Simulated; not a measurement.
# Ir3Rh: one candidate of a structure search, part 2 of 3

Aim: relax a trial structure of Ir3Rh and see where it ends, then test the end with a random kick.

DFT PBE, scalar-relativistic, plane waves, PAW. The steps go on from the part before.

## Step 5: Final relaxation

The end of the coarse run is made exact in the group found at a tolerance of 0.06 Å and reduced to its primitive cell.

The input, input.yaml:

```yaml
crystal:
  lattice:
    - [2.734701024, 0.0, 0.0]
    - [0.0, 2.734701024, 0.0]
    - [0.0, 0.0, 7.6895812154]
  atoms:
    - { symbol: Ir, position: [0.0, 0.0, 0.0] }
    - { symbol: Ir, position: [0.5, 0.5, 0.7512240285] }
    - { symbol: Ir, position: [0.5, 0.5, 0.2487759715] }
    - { symbol: Rh, position: [0.0, 0.0, 0.5] }
basis:
  ecutwfc: 420
kpoints:
  mp_grid: { grid: [16, 16, 6] }
hamiltonian:
  xc: pbe
scf:
  occupations: { method: gaussian, width: 0.1 }
output:
  forces: true
  stress: true
  eigenvalues: true
relax:
  adjacent_minimum: "off"
  f_tol: 0.01
  max_steps: 80
  cell: { stress_tol: 0.05 }
```

Command:

```sh
$ dft run input.yaml --threads 1 --pin off --max-ram 2560MiB --backend cpu --events-out ev --progress --plain --runs-dir out
```

The program printed, cut to the lines that bear on the results:

```text
Warning: RAYON_NUM_THREADS=1 ignored (pool sized by the plan → 1); use --threads N
[...]
Pseudopotentials: kind: paw
Pseudopotential: Ir, paw, valence charge 17, recommended cutoff 420 eV (normal), Ir.paw
Pseudopotential: Rh, paw, valence charge 17, recommended cutoff 420 eV (normal), Rh.paw
Functional definition: PBE
[...]
Crystal: 4 atoms, lattice volume = 57.507 Å³
[...]
  cell:  # Å, volume = 57.5386 Å³
    - [2.7296279756625936, 0.0, 0.0]
    - [0.0, 2.7296279756625936, 0.0]
    - [0.0, 0.0, 7.72240219156686]
  atoms:
    - { symbol: Ir, position: [-4.470375789259144e-37, -5.158125910683627e-38, 0.0] }
    - { symbol: Ir, position: [0.5, 0.5, 0.7509785145473166] }
    - { symbol: Ir, position: [0.5, 0.5, 0.2490214854526833] }
    - { symbol: Rh, position: [2.4071254249856926e-37, 1.719375303561209e-38, 0.4999999999999999] }
```

It took 82 s on 1 thread of Arm Neoverse V2, shared host; peak memory 0.56 GiB.

Step by step:

```csv
step,E - E(step 1) (eV/cell),largest force component (eV/Å),pressure (GPa),volume (Å³)
1,0.0000,0.0519,0.17,57.51
2,0.0016,0.0978,-0.28,57.58
3,-0.0016,0.0007,-0.04,57.54
4,-0.0016,0.0007,-0.04,57.54
```

Step 1 is the start. Step 4 repeats the geometry before it on a plane-wave basis chosen anew for that cell, so its energy need not be comparable with the rows above. Step 2 was tried and not accepted.

|  | before | after | change |
| --- | --- | --- | --- |
| a (Å) | 2.735 | 2.730 | -0.2 % |
| b (Å) | 2.735 | 2.730 | -0.2 % |
| c (Å) | 7.690 | 7.722 | +0.4 % |
| volume (Å³/atom) | 14.38 | 14.38 | +0.1 % |
| shortest distance (Å) | 2.720 | 2.725 | +0.2 % |
| space group (0.01 Å) | P4/mmm | P4/mmm | same |

The run keeps the 16 symmetry operations of the start, so it could not have lowered the symmetry.

## Step 6: A further run, with the input changed

The input, input.yaml:

```yaml
crystal:
  lattice:
    - [2.7296279757, 0.0, 0.0]
    - [0.0, 2.7296279757, 0.0]
    - [0.0, 0.0, 7.7224021916]
  atoms:
    - { symbol: Ir, position: [0.0, 0.0, 0.0] }
    - { symbol: Ir, position: [0.5, 0.5, 0.7509785145] }
    - { symbol: Ir, position: [0.5, 0.5, 0.2490214855] }
    - { symbol: Rh, position: [0.0, 0.0, 0.5] }
basis:
  ecutwfc: 420
kpoints:
  mp_grid: { grid: [16, 16, 6] }
hamiltonian:
  xc: pbe
scf:
  occupations: { method: fixed }
  max_iter: 75
output:
  forces: true
  eigenvalues: true
  stress: true
```

Command:

```sh
$ dft run input.yaml --threads 1 --pin off --max-ram 2560MiB --backend cpu --events-out ev --progress --plain --runs-dir out
```

The program printed, cut to the lines that bear on the results:

```text
Warning: RAYON_NUM_THREADS=1 ignored (pool sized by the plan → 1); use --threads N
[...]
[... 4 set-up lines as earlier in the session ...]
[...]
Crystal: 4 atoms, lattice volume = 57.539 Å³
Basis set: ecut = 420 eV, 1149 PW (Γ), exchange–correlation on 40×40×108 points (8 copies of the dense FFT grid, shifted against one another)
[...]
WARN: a fill by count may have filled part of one level: at k-index 2 the highest filled band, 23.790088 eV, and the lowest empty band, 23.790088 eV, stand 1.421e-14 eV apart, within the solve's uncertainty, 3.162e-4 eV. If they are one level, whatever splits it, however little, can move [...]
SCF converged after 10 iterations
Free energy (F): -42207.585961 eV
[...]
E sigma→0 (E₀):  -42207.585961 eV
Fermi energy:    25.732183 eV
[...]
--- Forces (eV/Å), atoms counted from 1 ---
  atom   1  Ir     0.00000000     0.00000000     0.00000000
  atom   2  Ir     0.00000000     0.00000000     0.00881246
  atom   3  Ir     0.00000000     0.00000000    -0.00881246
  atom   4  Rh    -0.00000000    -0.00000000     0.00000000
[...]
--- Stress (GPa, compression-positive) ---
        7.918359       0.000000       0.000000
        0.000000       7.918359       0.000000
        0.000000       0.000000       1.538666
  P = ⅓ Tr σ = 5.7918 GPa (57.918 kbar)
--- Band table (eV; the first three rows and the last of 180) ---
[...]
```

It took 25 s on 1 thread of Arm Neoverse V2, shared host; peak memory 0.53 GiB.

## Step 7: Can this result be trusted?

The run converged and reported no error, with warnings (band overlap at count, metallic iterate, unresolved pair at count). Its log warns: «a fill by count may have filled part of one level: at k-index 2 the highest filled band, 23.790088 eV, and the lowest empty band, 23.790088 eV, stand 1.421e-14 eV apart ...»

In the input, scf.occupations.method is fixed; scf.occupations.width is missing. What could go wrong: fixed occupations where they can't hold. The run converged, but that does not make its result sound.

The way back: set scf.occupations.method to gaussian and scf.occupations.width to 0.1.

```csv
run,ending,energy change,pressure (GPa),gap (eV),force (eV/Å),cycles,time
step 5,converged,0,0.0,0.00,0.00,-,82 s
altered,converged,+316.5 meV/atom (σ→0),5.8,0.00,0.01,10,25 s
```

Changing the smearing moves the energy by +316.5 meV/atom (σ→0 values), and the pressure goes from 0.0 to 5.8 GPa.

## Step 8: Reference for the kick test

The input, input.yaml:

```yaml
crystal:
  lattice:
    - [2.7296279757, 0.0, 0.0]
    - [0.0, 5.4592559513, 0.0]
    - [0.0, 0.0, 7.7224021916]
  atoms:
    - { symbol: Ir, position: [0.0, 0.5, 0.0] }
    - { symbol: Ir, position: [0.0, 0.0, 0.0] }
    - { symbol: Ir, position: [0.5, 0.25, 0.7509785145] }
    - { symbol: Ir, position: [0.5, 0.75, 0.7509785145] }
    - { symbol: Ir, position: [0.5, 0.25, 0.2490214855] }
    - { symbol: Ir, position: [0.5, 0.75, 0.2490214855] }
    - { symbol: Rh, position: [0.0, 0.0, 0.5] }
    - { symbol: Rh, position: [0.0, 0.5, 0.5] }
basis:
  ecutwfc: 420
kpoints:
  mp_grid: { grid: [8, 4, 4] }
hamiltonian:
  xc: pbe
scf:
  occupations: { method: gaussian, width: 0.2 }
  lower_state_search: "off"
output:
  forces: true
  stress: true
  eigenvalues: true
```

Command:

```sh
$ dft run input.yaml --threads 1 --pin off --max-ram 2560MiB --backend cpu --events-out ev --progress --plain --runs-dir out
```

The program printed, cut to the lines that bear on the results:

```text
Warning: RAYON_NUM_THREADS=1 ignored (pool sized by the plan → 1); use --threads N
[...]
[... 4 set-up lines as earlier in the session ...]
[...]
Crystal: 8 atoms, lattice volume = 115.077 Å³
[...]
  atom   5  Ir    -0.00000000     0.00000000    -0.01913892
  atom   6  Ir    -0.00000000     0.00000000    -0.01913892
  atom   7  Rh     0.00000000    -0.00000000     0.00000000
  atom   8  Rh     0.00000000    -0.00000000     0.00000000
[...]
--- Stress (GPa, compression-positive) ---
        0.872704       0.000000      -0.000000
        0.000000       0.872700      -0.000000
       -0.000000      -0.000000      -0.330777
  P = ⅓ Tr σ = 0.4715 GPa (4.715 kbar)
--- Band table (eV; the first three rows and the last of 45) ---
[...]
```

It took 19 s on 1 thread of Arm Neoverse V2, shared host; peak memory 0.57 GiB.

The cell holds 8 atoms, 2 times the relaxed one.

(Continued in part 3 of 3.)
